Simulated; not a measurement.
# Tb (fcc): the equilibrium volume

Computed with an electronic-structure code (DFT PBE+U (U_eff = 6 eV on Tb 4f), scalar-relativistic, plane waves, PAW, unless a step's input says otherwise).

## (1) The structure to begin with

It takes space group Fm-3m (No. 225, cubic). Conventional cell: a = 5.037 Å, b = 5.037 Å, c = 5.037 Å, α = 90.00°, β = 90.00°, γ = 90.00°. Tb (site symmetry m-3m) is surrounded by 12 Tb at 3.56 Å.

Structure file:

```
Tb
1.0
     0.00000    2.51828    2.51828
     2.51828    0.00000    2.51828
     2.51828    2.51828    0.00000
Tb
1
Direct
  0.00000 0.00000 0.00000
```

The moments start at Tb 6.00 μB.

## (2) Seeding the open shells on a coarse mesh

The input, input.yaml:

```yaml
crystal:
  lattice:
    - [0.0, 2.5182754115, 2.5182754115]
    - [2.5182754115, 0.0, 2.5182754115]
    - [2.5182754115, 2.5182754115, 0.0]
  atoms:
    - { symbol: Tb, position: [0.0, 0.0, 0.0], spin: 6.0 }
basis:
  ecutwfc: 420
  ecutrho_ratio: 4
kpoints:
  mp_grid: { grid: [5, 5, 5] }
hamiltonian:
  xc: pbe
  hubbard: { sites: [{ species: Tb, l: f, u_eff: 6.0 }] }
scf:
  occupations: { method: gaussian, width: 0.05 }
output:
  forces: true
  stress: true
  eigenvalues: true
  populations: true
  hubbard: { sites: [{ species: Tb, l: f }] }
magnetization:
  spin_polarized: true
```

Q: Estimate wall time and peak memory on 4 threads of an Arm CPU, shared host.

About 4.3 s, with a peak of 0.4 GiB.
